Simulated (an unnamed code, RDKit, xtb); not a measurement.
# C6H5ClF2: ranking a sample of isomers, part 2 of 2

A sample of isomers of C6H5ClF2 is drawn. Aim: find which of them has the lowest free energy at 298.15 K, then its properties. The sample is small against all isomers, and the most stable one of this formula need not be in it.

xtb, the unnamed code and PySCF; isolated molecules. The steps go on from the part before.

## 6. After refinement

```csv
label,spin,r2SCAN-D4/def2-SVP (kcal/mol),"PBE-D3(BJ)/def2-SVP, relaxed (kcal/mol)",time
c775a,singlet,0.0,0.0,9.9 s
c519a,singlet,5.1,4.0,9.6 s
c349a,singlet,31.5,27.8,7.5 s
```

c775a: Bond lengths: C1–C2 1.492 Å, C2–C3 1.367 Å, C3–C4 1.503 Å, C4–C5 1.505 Å, C2–C6 1.470 Å, C5–C6 1.361 Å, C3–Cl7 1.726 Å, C1–F8 1.373 Å, C1–F9 1.373 Å, C1–H10 1.113 Å, C4–H11 1.113 Å, C4–H12 1.113 Å, C5–H13 1.098 Å, C6–H14 1.098 Å. Some angles: C1–C2–C3 127.3°, C1–C2–C6 124.7°, C3–C2–C6 108.0°, C2–C1–F8 110.1°, C2–C1–F9 110.1°, F8–C1–F9 106.9°, C2–C3–C4 110.1°, C2–C3–Cl7 127.4°, C4–C3–Cl7 122.5°, C3–C4–C5 102.8°.

c519a: Bond lengths: C1–C2 1.351 Å, C2–C3 1.510 Å, C3–C4 1.537 Å, C4–C5 1.501 Å, C1–C6 1.473 Å, C5–C6 1.359 Å, C6–Cl7 1.730 Å, C1–F8 1.341 Å, C5–F9 1.338 Å, C2–H10 1.099 Å, C3–H11 1.117 Å, C3–H12 1.108 Å, C4–H13 1.116 Å, C4–H14 1.108 Å. Some angles: C1–C2–C3 119.1°, C2–C1–C6 122.1°, C2–C1–F8 122.2°, C6–C1–F8 115.7°, C2–C3–C4 112.3°, C3–C4–C5 111.2°, C4–C5–C6 121.5°, C4–C5–F9 116.7°, C6–C5–F9 121.6°, C1–C6–C5 118.7°.

c349a: Bond lengths: C1–C2 1.348 Å, C2–C3 1.528 Å, C3–C4 1.568 Å, C2–C5 1.465 Å, C4–C5 1.520 Å, C5–C6 1.350 Å, C6–Cl7 1.731 Å, C1–F8 1.342 Å, C6–F9 1.331 Å, C1–H10 1.103 Å, C3–H11 1.109 Å, C3–H12 1.109 Å, C4–H13 1.109 Å, C4–H14 1.109 Å. Some angles: C1–C2–C3 132.4°, C1–C2–C5 136.0°, C3–C2–C5 91.6°, C2–C1–F8 122.7°, C2–C3–C4 88.1°, C3–C4–C5 88.0°, C2–C5–C4 92.3°, C2–C5–C6 135.3°, C4–C5–C6 132.4°, C5–C6–Cl7 122.6°.

## 7. Harmonic analysis of the finalists

The lowest few in one piece go on as finalists. In this search the thermal terms come from GFN2-xTB at its own nearest minimum. The first, c775a:

Input file start.xyz:

```xyz
14
c775a
C      1.061799    -2.253722     0.516542
C     -0.069116    -1.307669     0.286114
C     -0.621614    -0.441162     1.187098
C     -1.740452     0.329423     0.545053
C     -1.758913    -0.213887    -0.857904
C     -0.786920    -1.157355    -0.987835
Cl    -0.160762    -0.207141     2.833591
F      0.656685    -3.542688     0.270722
F      2.087618    -1.984644    -0.355948
H      1.455319    -2.197167     1.555939
H     -2.702668     0.171108     1.082374
H     -1.549701     1.425820     0.580752
H     -2.460393     0.119795    -1.633436
H     -0.546617    -1.737586    -1.888788
```

Run with:

```
xtb start.xyz --gfn 2 --ohess tight
```

Output, cut to the lines that bear on the results:

```text
* xtb version 6.7.1
[...]
          :  # basis functions                  47          :
[...]
          :  # electrons                        50          :
[...]
          :  Hamiltonian                  GFN2-xTB          :
[...]
          :  net charge                          0          :
          :  unpaired electrons                  0          :
[...]
   *** convergence criteria satisfied after 13 iterations ***
[...]
   *** GEOMETRY OPTIMIZATION CONVERGED AFTER 6 ITERATIONS ***
[...]
   *** convergence criteria satisfied after 3 iterations ***
[...]
         ::                     SUMMARY                     ::
         :::::::::::::::::::::::::::::::::::::::::::::::::::::
         :: total energy             -29.385222454402 Eh    ::
         :: gradient norm              0.000113836653 Eh/a0 ::
         :: HOMO-LUMO gap              3.430113019034 eV    ::
         ::.................................................::
         :: SCC energy               -29.661388721408 Eh    ::
         :: -> isotropic ES            0.032434128028 Eh    ::
         :: -> anisotropic ES         -0.001300415169 Eh    ::
         :: -> anisotropic XC         -0.003174168487 Eh    ::
         :: -> dispersion             -0.011284224429 Eh    ::
         :: repulsion energy           0.276166267006 Eh    ::
         :: add. restraining           0.000000000000 Eh    ::
         :: total charge               0.000000000000 e     ::
         :::::::::::::::::::::::::::::::::::::::::::::::::::::
[...]
        25        2.0000           -0.4012164             -10.9177 (HOMO)
        26                         -0.2751622              -7.4875 (LUMO)
[...]
molecular dipole:
                 x           y           z       tot (Debye)
 q only:       -1.110       0.963      -0.143
   full:       -1.024       1.043       0.253       3.769
molecular quadrupole (traceless):
[...]
          | TOTAL ENERGY              -29.385222454770 Eh   |
          | TOTAL ENTHALPY            -29.282750233829 Eh   |
          | TOTAL FREE ENERGY         -29.326312847149 Eh   |
          | GRADIENT NORM               0.000114471010 Eh/α |
[...]
```

## 8. Zero-point energy and free-energy terms

As xtb prints them, at 298.15 K, with its own treatment of low modes:

```csv
label,SMILES,spin,lowest mode (cm⁻¹),zero-point (kcal/mol),G − E (kcal/mol)
c775a,FC(F)C1=C(Cl)CC=C1,singlet,22,58.4,37.0
c519a,FC1=CCCC(F)=C1Cl,singlet,87,59.1,38.1
c349a,F/C=C1/CC/C1=C(/F)Cl,singlet,57,58.4,36.5
```

## 9. Energies at the top level

Single points at CCSD(T)/def2-SVP + MP2/def2-TZVPP - MP2/def2-SVP on the refined geometries decide the order.

c775a, CCSD(T)/def2-SVP:

Input file input.yaml:

```yaml
crystal:
  periodic: [false, false, false]
  atoms:
    - {symbol: C, position_ang: [1.061799, -2.253722, 0.516542]}
    - {symbol: C, position_ang: [-0.069116, -1.307669, 0.286114]}
    - {symbol: C, position_ang: [-0.621614, -0.441162, 1.187098]}
    - {symbol: C, position_ang: [-1.740452, 0.329423, 0.545053]}
    - {symbol: C, position_ang: [-1.758913, -0.213887, -0.857904]}
    - {symbol: C, position_ang: [-0.786920, -1.157355, -0.987835]}
    - {symbol: Cl, position_ang: [-0.160762, -0.207141, 2.833591]}
    - {symbol: F, position_ang: [0.656685, -3.542688, 0.270722]}
    - {symbol: F, position_ang: [2.087618, -1.984644, -0.355948]}
    - {symbol: H, position_ang: [1.455319, -2.197167, 1.555939]}
    - {symbol: H, position_ang: [-2.702668, 0.171108, 1.082374]}
    - {symbol: H, position_ang: [-1.549701, 1.425820, 0.580752]}
    - {symbol: H, position_ang: [-2.460393, 0.119795, -1.633436]}
    - {symbol: H, position_ang: [-0.546617, -1.737586, -1.888788]}
basis:
  gaussian: {orbitals: def2-SVP}
correlation: {method: ccsd_t, frozen_orbitals: {C: 1, F: 1, H: 0, Cl: 5}}
```

Run with:

```
dft run input.yaml --threads 4 --pin off --max-ram 7830MiB --events-out events.jsonl --progress --plain --runs-dir runs
```

Output, cut to the lines that bear on the results:

```text
Warning: RAYON_NUM_THREADS=4 ignored (pool sized by the plan → 4); use --threads N
Functional definition: HF
  name "HF"
[...]
1555 factors; integrals over basis functions are off by at most 1.5e-3 eV
[...]
mean field -24163.09841090 eV, -887.9774882644 hartree, gradient 2.1e-6 eV, S^2 0.000000; 0 other end points of the search recorded, 0 dependent functions left out; unrestricted orbitals would lower it
13 core orbitals not correlated: weight in the atoms' cores, before any rotation towards them, 1.000 or more for the frozen orbitals, at most 0.000 for the correlated occupied ones
reference -24163.09841090 eV, -887.9774882644 hartree; 25, 25 occupied and 117, 117 virtual orbitals, 1555 factors
second order -35.09632433 eV of doubles, -0.00000000 eV of singles
cycle   1  -35.49977989 eV  change   -4.0e-1 eV  update   1.3e-1
[...]
cycle   9  -36.57162386 eV  change   -2.6e-5 eV  update   4.0e-5
perturbative correction -1.22161881 eV, -0.0448936633 hartree
Total energy: -24200.89165357 eV, -889.3663643153 hartree
```

Run time: 61 s. Hardware: 4 threads of Arm Neoverse V1, shared host; peak memory 1.6 GiB.

## 10. c775a at MP2/def2-TZVPP

Edit input.yaml of step 9 so:

```diff
@@ -18,3 +18,3 @@
 basis:
-  gaussian: {orbitals: def2-SVP}
-correlation: {method: ccsd_t, frozen_orbitals: {C: 1, F: 1, H: 0, Cl: 5}}
+  gaussian: {orbitals: def2-TZVPP}
+correlation: {method: mp2, frozen_orbitals: {C: 1, F: 1, H: 0, Cl: 5}}
```

Run with:

```
dft run input.yaml --threads 4 --pin off --max-ram 7830MiB --events-out events.jsonl --progress --plain --runs-dir runs
```

Output:

```text
Warning: RAYON_NUM_THREADS=4 ignored (pool sized by the plan → 4); use --threads N
[... 2 set-up lines as earlier in the session ...]
  exchange = exact_x
  correlation = 0
2232 factors; integrals over basis functions are off by at most 1.0e-3 eV
mean field evaluation 1: about -24174.9687 eV, gradient 4.7e1 eV
mean field evaluation 2: about -24175.4335 eV, gradient 4.7e1 eV
mean field evaluation 4: about -24180.9589 eV, gradient 5.3e0 eV
mean field evaluation 8: about -24181.0759 eV, gradient 5.0e-1 eV
mean field evaluation 16: about -24181.0779 eV, gradient 2.4e-6 eV
mean field -24181.07787406 eV, -888.6382213484 hartree, gradient 2.4e-6 eV, S^2 0.000000; 0 other end points of the search recorded, 0 dependent functions left out; unrestricted orbitals would lower it
13 core orbitals not correlated: weight in the atoms' cores, before any rotation towards them, 1.000 or more for the frozen orbitals, at most 0.000 for the correlated occupied ones
reference -24181.07787406 eV, -888.6382213484 hartree; 25, 25 occupied and 322, 322 virtual orbitals, 2232 factors
second order -44.62772409 eV of doubles, -0.00000000 eV of singles
Total energy: -24225.70559815 eV, -890.2782599590 hartree
```

It took 14 s on 4 threads of Arm Neoverse V1, shared host; peak memory 1.4 GiB.

## 11. c519a at CCSD(T)/def2-SVP

Input file input.yaml:

```yaml
crystal:
  periodic: [false, false, false]
  atoms:
    - symbol: C
      position_ang: [-1.288317, -2.210548, 0.530914]
    - symbol: C
      position_ang: [-1.784617, -1.033656, 0.971339]
    - symbol: C
      position_ang: [-0.929952, 0.206766, 0.869442]
    - symbol: C
      position_ang: [0.001963, 0.173968, -0.352262]
    - symbol: C
      position_ang: [0.657610, -1.168116, -0.500228]
    - symbol: C
      position_ang: [0.033263, -2.310812, -0.111445]
    - symbol: Cl
      position_ang: [0.730819, -3.874530, -0.360711]
    - symbol: F
      position_ang: [-1.965489, -3.361881, 0.652753]
    - symbol: F
      position_ang: [1.842458, -1.192522, -1.121136]
    - symbol: H
      position_ang: [-2.765934, -1.011696, 1.466266]
    - symbol: H
      position_ang: [-0.317856, 0.303305, 1.798838]
    - symbol: H
      position_ang: [-1.563281, 1.114552, 0.827254]
    - symbol: H
      position_ang: [-0.569805, 0.390103, -1.286538]
    - symbol: H
      position_ang: [0.787620, 0.951900, -0.275495]
basis:
  gaussian:
    orbitals: def2-SVP
correlation:
  method: ccsd_t
  frozen_orbitals: {C: 1, F: 1, H: 0, Cl: 5}
```

Run with:

```
dft run input.yaml --threads 4 --pin off --max-ram 7830MiB --events-out events.jsonl --progress --plain --runs-dir runs
```

Output, cut to the lines that bear on the results:

```text
Warning: RAYON_NUM_THREADS=4 ignored (pool sized by the plan → 4); use --threads N
[... 2 set-up lines as earlier in the session ...]
[...]
1559 factors; integrals over basis functions are off by at most 1.3e-3 eV
[...]
mean field -24162.68421289 eV, -887.9622667680 hartree, gradient 1.4e-6 eV, S^2 0.000000; 0 other end points of the search recorded, 0 dependent functions left out; unrestricted orbitals would lower it
13 core orbitals not correlated: weight in the atoms' cores, before any rotation towards them, 1.000 or more for the frozen orbitals, at most 0.000 for the correlated occupied ones
reference -24162.68421289 eV, -887.9622667680 hartree; 25, 25 occupied and 117, 117 virtual orbitals, 1559 factors
second order -35.12638100 eV of doubles, -0.00000000 eV of singles
cycle   1  -35.58930042 eV  change   -4.6e-1 eV  update   1.4e-1
[...]
cycle  10  -36.66255706 eV  change   -2.8e-5 eV  update   2.6e-5
perturbative correction -1.22673583 eV, -0.0450817104 hartree
Total energy: -24200.57350578 eV, -889.3546725995 hartree
```

Run time: 63 s. Hardware: 4 threads of Arm Neoverse V1, shared host; peak memory 1.6 GiB.

For c775a, c519a, c349a the log finds that unrestricted Hartree-Fock orbitals lie lower, a sign to watch the closed-shell reference there.

## 12. The ranking

Energies in kcal/mol from c775a; G adds the thermal terms to the CCSD(T)/def2-SVP + MP2/def2-TZVPP - MP2/def2-SVP energy. The columns left of the relaxed level are at the tight-binding geometries.

```csv
label,SMILES,spin,GFN2-xTB,HF/STO-3G,r2SCAN-D4/def2-SVP,PBE-D3(BJ)/def2-SVP,HF/def2-SVP,MP2/def2-SVP,CCSD(T)/def2-SVP + MP2/def2-TZVPP - MP2/def2-SVP,G,share at equilibrium,T1
c775a,FC(F)C1=C(Cl)CC=C1,singlet,0.0,0.0,0.0,0.0,0.0,0.0,0.0,0.0,100.0 %,0.011
c519a,FC1=CCCC(F)=C1Cl,singlet,2.6,-8.5,5.1,4.0,9.6,8.9,8.2,9.3,< 0.1 %,0.012
c349a,F/C=C1/CC/C1=C(/F)Cl,singlet,21.2,20.6,31.5,27.8,37.5,37.1,35.8,35.3,< 0.1 %,0.012
```

Lowest found: c775a, `FC(F)C1=C(Cl)CC=C1`, a singlet. Bond lengths: C1–C2 1.492 Å, C2–C3 1.367 Å, C3–C4 1.503 Å, C4–C5 1.505 Å, C2–C6 1.470 Å, C5–C6 1.361 Å, C3–Cl7 1.726 Å, C1–F8 1.373 Å, C1–F9 1.373 Å, C1–H10 1.113 Å, C4–H11 1.113 Å, C4–H12 1.113 Å, C5–H13 1.098 Å, C6–H14 1.098 Å. Some angles: C1–C2–C3 127.3°, C1–C2–C6 124.7°, C3–C2–C6 108.0°, C2–C1–F8 110.1°, C2–C1–F9 110.1°, F8–C1–F9 106.9°, C2–C3–C4 110.1°, C2–C3–Cl7 127.4°, C4–C3–Cl7 122.5°, C3–C4–C5 102.8°.

```xyz
14

C     1.0618   -2.2537    0.5165
C    -0.0691   -1.3077    0.2861
C    -0.6216   -0.4412    1.1871
C    -1.7405    0.3294    0.5451
C    -1.7589   -0.2139   -0.8579
C    -0.7869   -1.1574   -0.9878
Cl   -0.1608   -0.2071    2.8336
F     0.6567   -3.5427    0.2707
F     2.0876   -1.9846   -0.3559
H     1.4553   -2.1972    1.5559
H    -2.7027    0.1711    1.0824
H    -1.5497    1.4258    0.5808
H    -2.4604    0.1198   -1.6334
H    -0.5466   -1.7376   -1.8888
```

## 13. Summary of results

What follows sums up all 2 parts.

| quantity | value |
| --- | --- |
| lowest structure found | FC(F)C1=C(Cl)CC=C1, singlet |
| next finalist | FC1=CCCC(F)=C1Cl, singlet, 9.3 kcal/mol higher in G |
| share at equilibrium, among the finalists | 100.0 % |
| funnel | 27 starts, 26 minima at GFN2-xTB, 7 screening runs, 3 relaxed, 3 ranked |

What this shows: The lowest structure found is `FC(F)C1=C(Cl)CC=C1`. Among the finalists first place is clear (9.3 kcal/mol); structures outside the list aren't covered. GFN2-xTB, r2SCAN-D4/def2-SVP, PBE-D3(BJ)/def2-SVP, HF/def2-SVP and MP2/def2-SVP already put its bonding pattern lowest among the structures in one piece; HF/STO-3G favours the singlet FC1=CCCC(F)=C1Cl. Lowest found is not proven lowest: the search is finite, and each finalist counts with one conformer. Only 14 drawn patterns were tried, so whole families of isomers are missing, and the result ranks this sample alone. The lowest isomer need not be the one that is made and kept in a bottle, which depends on barriers.
